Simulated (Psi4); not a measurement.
# SnNH4F (SMILES [NH2][SnH2][F]): CAM-B3LYP/def2-SVP (core potential)

What is the vertical ionisation energy of SnNH4F at CAM-B3LYP/def2-SVP (core potential)? 

The results are computed with Psi4 1.11.

1 further run of the same task is left out (set aside as unsound or not needed).

## Step 1: Starting point

SnNH4F: 7 atoms, total charge 0, spin state singlet. As SMILES, `[NH2][SnH2][F]`. Geometry: relaxed at PBE0-D4/def2-TZVP. This is one conformer, not always the lowest.

Bond lengths: N1–Sn2 1.995 Å, Sn2–F3 1.926 Å, N1–H4 1.008 Å, N1–H5 1.008 Å, Sn2–H6 1.699 Å, Sn2–H7 1.699 Å. Angles: N1–Sn2–F3 105.2°, N1–Sn2–H6 111.6°, N1–Sn2–H7 111.8°, F3–Sn2–H6 103.8°, F3–Sn2–H7 103.8°, Sn2–N1–H4 117.7°, Sn2–N1–H5 117.8°, H6–Sn2–H7 119.0°, H4–N1–H5 110.3°.

## Step 2: Energy and gradient at CAM-B3LYP/def2-SVP (core potential)

The input, fh4nsn.in:

```
memory 2200 mb

molecule {
  0 1
  N
  Sn 1 1.994971
  F 2 1.925569 1 105.17382
  H 1 1.008162 2 117.73823 3 112.38089
  H 1 1.008049 4 110.28545 2 -139.07396
  H 2 1.699426 3 103.84439 1 117.41838
  H 2 1.699475 6 119.00439 3 -114.652
  symmetry c1
}

set {
  puream               true
  e_convergence        1e-09
  d_convergence        1e-08
  scf_type             pk
  dft_radial_points    99
  dft_spherical_points 590
}

e_tot = gradient('cam-b3lyp/def2-SVP')
```

Started as:

```console
psi4 fh4nsn.in fh4nsn.out -n 1
```

fh4nsn.out, cut to the lines that bear on the results:

```text
[...]
    !!!  WARNING: ECP capability is in beta. Please check occupations closely.  !!!
[...]
  Running in c1 symmetry.
[...]
  Nuclear repulsion =  145.283363463681155
[...]
  Multiplicity = 1
[...]
  Nalpha       = 21
  Nbeta        = 21
[...]
    Number of basis functions: 74
[...]
   @RKS iter   1:  -370.83281467493464   -1.71310e+00   1.11171e-02 DIIS/ADIIS
[...]
   @RKS iter  11:  -371.11147793182437   -2.44427e-12   4.03863e-09 DIIS
[...]
    Orbital Energies [Eh]
    ---------------------
    Doubly Occupied:
       1A    -24.682939     2A    -14.386242     3A     -5.195810
       4A     -3.540067     5A     -3.538319     6A     -3.537882
       7A     -1.180866     8A     -1.124645     9A     -1.120166
      10A     -1.116539    11A     -1.115953    12A     -1.087569
      13A     -0.899956    14A     -0.598085    15A     -0.551726
      16A     -0.454765    17A     -0.442949    18A     -0.440979
      19A     -0.403164    20A     -0.385089    21A     -0.323852
[...]
  @RKS Final Energy:  -371.11147793182437
   => Energetics <=
    Nuclear Repulsion Energy =            145.2833634636811553
    One-Electron Energy =                -882.4176315385029739
    Two-Electron Energy =                 392.9087155991183522
    DFT Exchange-Correlation Energy =     -26.8859254561208267
    Empirical Dispersion Energy =           0.0000000000000000
    VV10 Nonlocal Energy =                  0.0000000000000000
    Total Energy =                       -371.1114779318243677
[...]
 Multipole Moments:
 ------------------------------------------------------------------------------------
     Multipole            Electronic (a.u.)      Nuclear  (a.u.)        Total (a.u.)
 ------------------------------------------------------------------------------------
 L = 1.  Multiply by 2.5417464519 to convert [e a0] to [Debye]
 Dipole X            :         -0.0022214            0.0048132            0.0025918
 Dipole Y            :         12.6429643          -11.1984498            1.4445144
 Dipole Z            :         13.1485594          -13.5996154           -0.4510560
 Magnitude           :                                                    1.5133011
[...]
  -Total Gradient:
     Atom            X                  Y                   Z
    ------   -----------------  -----------------  -----------------
       1        0.000094233388     0.000743410490    -0.001527525425
       2       -0.000002099095    -0.003590062469    -0.002475862963
       3        0.000009214660     0.007292642221    -0.002453272856
       4        0.005352173222    -0.001129921561     0.003472225286
       5       -0.005448170270    -0.001105477870     0.003515498992
       6        0.000640729704    -0.001069996086    -0.000311974590
       7       -0.000644211589    -0.001071365046    -0.000312117238
[...]
```

Wall time 14 s (1 thread of Intel Xeon 6975P-C (Granite Rapids), shared host); peak memory 0.98 GiB.

## Step 3: The doublet cation, same level

The input, calc.in:

```
memory 2200 MB

molecule geom {
  1 2
  N     -0.824600     0.088300    -0.943000
  Sn     0.497700    -0.065100     0.542900
  F      0.233900    -1.827500     1.272400
  H     -1.584200     0.741400    -0.829600
  H     -0.469500     0.125500    -1.885700
  H      0.113100     0.971100     1.833800
  H      2.094900    -0.101800    -0.036600
  symmetry c1
  no_reorient
  no_com
}

set basis def2-SVP
set reference uks
set puream true
set e_convergence 1e-09
set d_convergence 1e-08
set scf_type pk
set dft_radial_points 99
set dft_spherical_points 590
set maxiter 100

energy_value, wavefunction = gradient("cam-b3lyp", return_wfn=True)
print_variables()
```

Started as:

```console
psi4 -n 1 calc.in calc.out
```

calc.out, cut to the lines that bear on the results:

```text
[...]
    !!!  WARNING: ECP capability is in beta. Please check occupations closely.  !!!
[...]
  Running in c1 symmetry.
[...]
  Nuclear repulsion =  145.283382765587589
[...]
  Multiplicity = 2
[...]
  Nalpha       = 21
  Nbeta        = 20
[...]
    Number of basis functions: 74
[...]
   @UKS iter   1:  -370.37480870268064   -1.19295e+00   1.09641e-02 DIIS/ADIIS
[...]
   @UKS iter  20:  -370.74726016214419   -6.48015e-12   5.67983e-09 DIIS
[...]
   @S^2 Observed:                7.540453811E-01
[...]
  @UKS Final Energy:  -370.74726016214419
   => Energetics <=
    Nuclear Repulsion Energy =            145.2833827655875893
    One-Electron Energy =                -871.9635318018076759
    Two-Electron Energy =                 382.6206548951043374
    DFT Exchange-Correlation Energy =     -26.6877660210284517
    Empirical Dispersion Energy =           0.0000000000000000
    VV10 Nonlocal Energy =                  0.0000000000000000
    Total Energy =                       -370.7472601621441868
[...]
 Multipole Moments:
 ------------------------------------------------------------------------------------
     Multipole            Electronic (a.u.)      Nuclear  (a.u.)        Total (a.u.)
 ------------------------------------------------------------------------------------
 L = 1.  Multiply by 2.5417464519 to convert [e a0] to [Debye]
 Dipole X            :        -14.5021393           14.0531373           -0.4490020
 Dipole Y            :         30.7421012          -29.3387540            1.4033473
 Dipole Z            :        -31.3249120           30.0018589           -1.3230532
 Magnitude           :                                                    1.9802666
[...]
  -Total Gradient:
     Atom            X                  Y                   Z
    ------   -----------------  -----------------  -----------------
       1        0.016688750651    -0.012542271293     0.024925231995
       2       -0.059006276230     0.021807697585    -0.075196746558
       3        0.004111080308    -0.005366093195     0.007430777234
       4        0.025651326766    -0.006784557526     0.001151542627
       5       -0.000066152884     0.007450439858     0.025613354505
       6        0.006874139101    -0.002550390297     0.007400461939
       7        0.005707810369    -0.001942988931     0.008589678482
[...]
```

Wall time 26 s (1 thread of Intel Xeon 6975P-C (Granite Rapids), shared host); peak memory 0.99 GiB.

## Step 4: What came out

At CAM-B3LYP/def2-SVP (core potential):

| quantity | value |
| --- | --- |
| singlet SnNH4F: total energy | -371.11148 Eh |
| singlet SnNH4F: dipole moment | 3.85 D |
| singlet SnNH4F: HOMO energy | -8.81 eV |
| singlet SnNH4F: LUMO energy | 1.19 eV |
| singlet SnNH4F: HOMO–LUMO gap | 10.00 eV |
| singlet SnNH4F: largest force on an atom | 0.396 eV/Å |
| doublet cation: total energy | -370.74726 Eh |
| doublet cation: HOMO energy (highest over α and β) | -15.86 eV |
| doublet cation: LUMO energy (lowest over α and β) | -11.07 eV |
| doublet cation: ⟨S²⟩ | 0.754 |
| doublet cation: largest force on an atom | 5.041 eV/Å |
| vertical ionisation energy (to the doublet cation) | 9.911 eV |

In words: The vertical ionisation energy comes to 9.91 eV (229 kcal/mol). The largest force (singlet SnNH4F) is 0.40 eV/Å: the shape isn't a stationary point for this species at this level. −ε(HOMO) before ionisation, 8.81 eV, is 1.10 eV below this ionisation energy.
